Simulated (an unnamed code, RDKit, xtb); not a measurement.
# C6H6OS: which of the isomers drawn lies lowest?, part 2 of 2

Which of a sample of isomers of C6H6OS is the most stable in the gas at 298.15 K, and what are its properties? The sample is small against all isomers, and the most stable one of this formula need not be in it.

xtb, the unnamed code and PySCF; isolated molecules. Earlier steps stand in the parts before.

## (9) Last filter: a higher level

Single points at CCSD(T)/def2-SVP + MP2/def2-TZVPP - MP2/def2-SVP on the refined geometries decide the order.

c705a, CCSD(T)/def2-SVP:

Input file input.yaml:

```yaml
crystal:
  periodic: [false, false, false]
  atoms:
    - symbol: C
      position_ang: [-3.914019, -1.553075, -0.234465]
    - symbol: C
      position_ang: [-2.453818, -1.418389, 0.065628]
    - symbol: C
      position_ang: [-1.388915, -2.051545, -0.570498]
    - symbol: C
      position_ang: [-0.125857, -1.695131, -0.031528]
    - symbol: C
      position_ang: [-0.225825, -0.786685, 1.019793]
    - symbol: C
      position_ang: [0.844300, -0.194610, 1.815507]
    - symbol: O
      position_ang: [0.685796, 0.601805, 2.730519]
    - symbol: S
      position_ang: [-1.893612, -0.373996, 1.339915]
    - symbol: H
      position_ang: [-4.481770, -1.927820, 0.642418]
    - symbol: H
      position_ang: [-4.066452, -2.263548, -1.069159]
    - symbol: H
      position_ang: [-4.365874, -0.581791, -0.524755]
    - symbol: H
      position_ang: [-1.532950, -2.753380, -1.404177]
    - symbol: H
      position_ang: [0.839416, -2.081550, -0.388903]
    - symbol: H
      position_ang: [1.873933, -0.547831, 1.502917]
basis:
  gaussian: {orbitals: def2-SVP}
magnetization: {spin_polarized: false}
correlation: {method: ccsd_t, frozen_orbitals: {C: 1, S: 5, H: 0, O: 1}}
```

On the command line:

```sh
$ dft run input.yaml --threads 4 --pin off --max-ram 7830MiB --events-out events.jsonl --progress --plain --runs-dir runs
```

Standard output, cut to the lines that bear on the results:

```text
Warning: RAYON_NUM_THREADS=4 ignored (pool sized by the plan → 4); use --threads N
Functional definition: HF
  name "HF"
[...]
1477 factors; integrals over basis functions are off by at most 1.3e-3 eV
[...]
mean field -19121.84355081 eV, -702.7147892410 hartree, gradient 4.3e-6 eV, S^2 0.000000; 0 other end points of the search recorded, 0 dependent functions left out; unrestricted orbitals would lower it
12 core orbitals not correlated: weight in the atoms' cores, before any rotation towards them, 1.000 or more for the frozen orbitals, at most 0.000 for the correlated occupied ones
reference -19121.84355081 eV, -702.7147892410 hartree; 21, 21 occupied and 113, 113 virtual orbitals, 1477 factors
second order -30.17042050 eV of doubles, -0.00000000 eV of singles
cycle   1  -30.25334096 eV  change   -8.3e-2 eV  update   1.5e-1
[...]
cycle  10  -31.40703464 eV  change   -4.3e-5 eV  update   3.2e-5
perturbative correction -1.34572903 eV, -0.0494546297 hartree
Total energy: -19154.59631448 eV, -703.9184311054 hartree
```

It took 38 s on 4 threads of Arm Neoverse V1, shared host; peak memory 1.3 GiB.

## (10) c705a at MP2/def2-TZVPP

Input file input.yaml:

```yaml
crystal:
  periodic: [false, false, false]
  atoms:
    - {symbol: C, position_ang: [-3.914019, -1.553075, -0.234465]}
    - {symbol: C, position_ang: [-2.453818, -1.418389, 0.065628]}
    - {symbol: C, position_ang: [-1.388915, -2.051545, -0.570498]}
    - {symbol: C, position_ang: [-0.125857, -1.695131, -0.031528]}
    - {symbol: C, position_ang: [-0.225825, -0.786685, 1.019793]}
    - {symbol: C, position_ang: [0.844300, -0.194610, 1.815507]}
    - {symbol: O, position_ang: [0.685796, 0.601805, 2.730519]}
    - {symbol: S, position_ang: [-1.893612, -0.373996, 1.339915]}
    - {symbol: H, position_ang: [-4.481770, -1.927820, 0.642418]}
    - {symbol: H, position_ang: [-4.066452, -2.263548, -1.069159]}
    - {symbol: H, position_ang: [-4.365874, -0.581791, -0.524755]}
    - {symbol: H, position_ang: [-1.532950, -2.753380, -1.404177]}
    - {symbol: H, position_ang: [0.839416, -2.081550, -0.388903]}
    - {symbol: H, position_ang: [1.873933, -0.547831, 1.502917]}
basis:
  gaussian:
    orbitals: def2-TZVPP
magnetization:
  spin_polarized: false
  initial_magnetization: 0
correlation:
  method: mp2
  frozen_orbitals: {C: 1, S: 5, H: 0, O: 1}
```

On the command line:

```sh
$ dft run input.yaml --threads 4 --pin off --max-ram 7830MiB --events-out events.jsonl --progress --plain --runs-dir runs
```

Standard output:

```text
Warning: RAYON_NUM_THREADS=4 ignored (pool sized by the plan → 4); use --threads N
[... 2 set-up lines as earlier in the session ...]
  exchange = exact_x
  correlation = 0
2076 factors; integrals over basis functions are off by at most 1.0e-3 eV
mean field evaluation 1: about -19128.6147 eV, gradient 4.7e1 eV
mean field evaluation 2: about -19129.1080 eV, gradient 4.7e1 eV
mean field evaluation 4: about -19134.8315 eV, gradient 6.8e0 eV
mean field evaluation 8: about -19135.0117 eV, gradient 8.7e-1 eV
mean field evaluation 16: about -19135.0189 eV, gradient 1.5e-6 eV
mean field -19135.01885336 eV, -703.1989726794 hartree, gradient 1.8e-6 eV, S^2 0.000000; 0 other end points of the search recorded, 0 dependent functions left out; unrestricted orbitals would lower it
12 core orbitals not correlated: weight in the atoms' cores, before any rotation towards them, 1.000 or more for the frozen orbitals, at most 0.000 for the correlated occupied ones
reference -19135.01885336 eV, -703.1989726794 hartree; 21, 21 occupied and 310, 310 virtual orbitals, 2076 factors
second order -37.18999657 eV of doubles, -0.00000000 eV of singles
Total energy: -19172.20884994 eV, -704.5656798452 hartree
```

Run time: 12 s. Hardware: 4 threads of Arm Neoverse V1, shared host; peak memory 1.2 GiB.

## (11) c290a at CCSD(T)/def2-SVP

Input file input.yaml:

```yaml
crystal:
  periodic: [false, false, false]
  atoms:
    - {symbol: C, position_ang: [-3.099610, -1.554964, 1.567624]}
    - {symbol: C, position_ang: [-1.870179, -1.447866, 0.721255]}
    - {symbol: C, position_ang: [-0.929375, -2.441792, 0.721804]}
    - {symbol: C, position_ang: [0.436222, -1.342136, -0.809398]}
    - {symbol: C, position_ang: [-0.430528, -0.294566, -0.889280]}
    - {symbol: C, position_ang: [-1.661149, -0.266638, -0.123540]}
    - {symbol: O, position_ang: [0.210689, -2.418851, -0.017170]}
    - {symbol: S, position_ang: [-2.744755, 1.003522, -0.200068]}
    - {symbol: H, position_ang: [-3.125618, -2.495027, 2.151606]}
    - {symbol: H, position_ang: [-4.004089, -1.485557, 0.928757]}
    - {symbol: H, position_ang: [-3.161415, -0.685522, 2.254121]}
    - {symbol: H, position_ang: [-0.997513, -3.362024, 1.319585]}
    - {symbol: H, position_ang: [1.383880, -1.431326, -1.358493]}
    - {symbol: H, position_ang: [-0.198676, 0.553929, -1.548067]}
basis:
  gaussian:
    orbitals: def2-SVP
total_charge: 0
correlation:
  method: ccsd_t
  frozen_orbitals: {C: 1, S: 5, H: 0, O: 1}
```

On the command line:

```sh
$ dft run input.yaml --threads 4 --pin off --max-ram 7830MiB --events-out events.jsonl --progress --plain --runs-dir runs
```

Standard output, cut to the lines that bear on the results:

```text
Warning: RAYON_NUM_THREADS=4 ignored (pool sized by the plan → 4); use --threads N
[... 2 set-up lines as earlier in the session ...]
[...]
1485 factors; integrals over basis functions are off by at most 1.4e-3 eV
[...]
mean field -19121.42446982 eV, -702.6993882988 hartree, gradient 4.1e-6 eV, S^2 0.000000; 0 other end points of the search recorded, 0 dependent functions left out; unrestricted orbitals would lower it
12 core orbitals not correlated: weight in the atoms' cores, before any rotation towards them, 1.000 or more for the frozen orbitals, at most 0.000 for the correlated occupied ones
reference -19121.42446982 eV, -702.6993882988 hartree; 21, 21 occupied and 113, 113 virtual orbitals, 1485 factors
second order -29.88838076 eV of doubles, -0.00000000 eV of singles
cycle   1  -30.14968293 eV  change   -2.6e-1 eV  update   1.5e-1
[...]
cycle  11  -31.27640996 eV  change    4.3e-5 eV  update   2.7e-5
perturbative correction -1.34741502 eV, -0.0495165886 hartree
Total energy: -19154.04829480 eV, -703.8982917536 hartree
```

Wall time 39 s (4 threads of Arm Neoverse V1, shared host); peak memory 1.3 GiB.

For c705a, c290a, c101a the log finds that unrestricted Hartree-Fock orbitals lie lower, a sign to watch the closed-shell reference there.

## (12) Putting it together

Energies in kcal/mol from c705a; G adds the thermal terms to the CCSD(T)/def2-SVP + MP2/def2-TZVPP - MP2/def2-SVP energy. The columns left of the relaxed level are at the tight-binding geometries.

```
label           SMILES     spin  GFN2-xTB  HF/STO-3G  r2SCAN-D4/def2-SVP  PBE-D3(BJ)/def2-SVP  HF/def2-SVP  MP2/def2-SVP  CCSD(T)/def2-SVP + MP2/def2-TZVPP - MP2/def2-SVP     G  share at equilibrium     T1
c705a    Cc1ccc(C=O)s1  singlet       0.0        0.0                 0.0                  0.0          0.0           0.0                                               0.0   0.0               100.0 %  0.015
c290a      Cc1coccc1=S  singlet      -5.0       19.8                10.0                 10.1          9.7          16.2                                              14.1  16.0               < 0.1 %  0.017
c101a  C=C1C=C(C)OC1=S  singlet       1.2       16.4                16.6                 16.1         14.8          22.1                                              17.8  18.5               < 0.1 %  0.017
```

Lowest found: c705a, `Cc1ccc(C=O)s1`, a singlet. Bond lengths: C1–C2 1.497 Å, C2–C3 1.393 Å, C3–C4 1.419 Å, C4–C5 1.393 Å, C5–C6 1.459 Å, C6–O7 1.223 Å, C2–S8 1.740 Å, C5–S8 1.748 Å, C1–H9 1.110 Å, C1–H10 1.107 Å, C1–H11 1.110 Å, C3–H12 1.099 Å, C4–H13 1.099 Å, C6–H14 1.133 Å. Some angles: C1–C2–C3 127.8°, C1–C2–S8 121.0°, C3–C2–S8 111.2°, C2–C3–C4 113.1°, C3–C4–C5 112.7°, C4–C5–C6 128.6°, C4–C5–S8 111.1°, C6–C5–S8 120.3°, C5–C6–O7 125.2°, C2–S8–C5 91.8°.

```xyz
14

C    -3.9140   -1.5531   -0.2345
C    -2.4538   -1.4184    0.0656
C    -1.3889   -2.0515   -0.5705
C    -0.1259   -1.6951   -0.0315
C    -0.2258   -0.7867    1.0198
C     0.8443   -0.1946    1.8155
O     0.6858    0.6018    2.7305
S    -1.8936   -0.3740    1.3399
H    -4.4818   -1.9278    0.6424
H    -4.0665   -2.2635   -1.0692
H    -4.3659   -0.5818   -0.5248
H    -1.5330   -2.7534   -1.4042
H     0.8394   -2.0816   -0.3889
H     1.8739   -0.5478    1.5029
```

## (13) Summary of results

What follows sums up all 2 parts.

| quantity | value |
| --- | --- |
| lowest structure found | Cc1ccc(C=O)s1, singlet |
| next finalist | Cc1coccc1=S, singlet, 16.0 kcal/mol higher in G |
| share at equilibrium, among the finalists | 100.0 % |
| funnel | 27 starts, 25 minima at GFN2-xTB, 11 screening runs, 4 relaxed, 3 ranked |

In words: `Cc1ccc(C=O)s1` comes out lowest. The margin of 16.0 kcal/mol over the next finalist is beyond the usual error of the last level; it says nothing of structures that weren't ranked. r2SCAN-D4/def2-SVP, PBE-D3(BJ)/def2-SVP, HF/def2-SVP and MP2/def2-SVP already put its bonding pattern lowest among the structures in one piece; GFN2-xTB favours the singlet Cc1coccc1=S; HF/STO-3G favours the singlet c1cc2c(s1)COC2 (c534a, not a finalist). One minimum inside the window was never screened. Lowest found is not proven lowest: the search is finite, and each finalist counts with one conformer. Only 14 drawn patterns were tried, so whole families of isomers are missing, and the result ranks this sample alone.
